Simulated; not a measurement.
# MgAu3: the cost of one run

Computed with an electronic-structure code (DFT PBE, scalar-relativistic, plane waves, PAW, unless a step's input says otherwise).

3 further runs of the same task are left out: 1 that didn't finish, 2 set aside as unsound or not needed.

## (1) The starting structure

Symmetry: P4/mmm, No. 123, tetragonal system. The conventional cell has a = 3.550 Å, b = 3.550 Å, c = 5.755 Å, α = 90.00°, β = 90.00°, γ = 90.00°. Around Mg (site symmetry 4/mmm) lie 10 Au at 2.88 Å. Au (site symmetry 4mm) has 6 Au at 2.83 to 2.93 Å and 4 Mg at 2.88 Å as nearest neighbours. Au (site symmetry 4/mmm) is surrounded by 2 Mg at 2.88 Å and 8 Au at 2.91 Å.

Structure file:

```cif
data_structure
_symmetry_space_group_name_H-M 'P4/mmm'
_symmetry_Int_Tables_number 123
_cell_length_a 3.5497
_cell_length_b 3.5497
_cell_length_c 5.7551
_cell_angle_alpha 90.000
_cell_angle_beta 90.000
_cell_angle_gamma 90.000
_cell_volume 72.52
loop_
_atom_site_label
_atom_site_type_symbol
_atom_site_symmetry_multiplicity
_atom_site_Wyckoff_symbol
_atom_site_fract_x
_atom_site_fract_y
_atom_site_fract_z
_atom_site_occupancy
Mg1 Mg 1 a 0.00000 0.00000 0.00000 1
Au1 Au 2 h 0.50000 0.50000 0.75439 1
Au2 Au 1 b 0.00000 0.00000 0.50000 1
```

The cell was relaxed beforehand at this level, from a generated guess; it needn't be the stable form of this composition. At a tolerance of 0.05 Å it has space group P4/mmm (No. 123); it has 18.13 Å³/atom, an uncorrected energy of -0.36 eV/atom over the elements.

## (2) Static run: bands, density of states and charges

The input, input.yaml:

```yaml
crystal:
  lattice:
    - [3.5496929579, 0.0, 0.0]
    - [0.0, 3.5496929579, 0.0]
    - [0.0, 0.0, 5.7550850686]
  atoms:
    - { symbol: Mg, position: [0.0, 0.0, 0.0] }
    - { symbol: Au, position: [0.5, 0.5, 0.754390887] }
    - { symbol: Au, position: [0.0, 0.0, 0.5] }
    - { symbol: Au, position: [0.5, 0.5, 0.245609113] }
basis:
  ecutwfc: 420
kpoints:
  mp_grid: { grid: [14, 14, 8] }
  band_path:
    path:
      - [[0.0, 0.0, 0.0], [0.0, 0.5, 0.0], [0.5, 0.5, 0.0], [0.0, 0.0, 0.0], [0.0, 0.0, 0.5], [0.0, 0.5, 0.5], [0.5, 0.5, 0.5], [0.0, 0.0, 0.5]]
      - [[0.0, 0.5, 0.0], [0.0, 0.5, 0.5]]
      - [[0.5, 0.5, 0.0], [0.5, 0.5, 0.5]]
    npoints: 14
hamiltonian:
  xc: pbe
scf:
  occupations: { method: gaussian, width: 0.1 }
  n_extra_bands: 10
output:
  forces: true
  stress: true
  eigenvalues: true
  populations: true
  dos: { projected: true, de: 0.02, nscf_kmesh: { grid: [17, 17, 10] } }
  bader: true
```

Launch:

```sh
dft run input.yaml --threads 1 --pin off --max-ram 2048MiB --backend cpu --events-out ev --progress --plain --runs-dir out
```

**Question.** How long does this run take on 1 thread of Arm Neoverse V1, shared host, and how much memory does it need?

About 92 s, with a peak of 0.76 GiB.
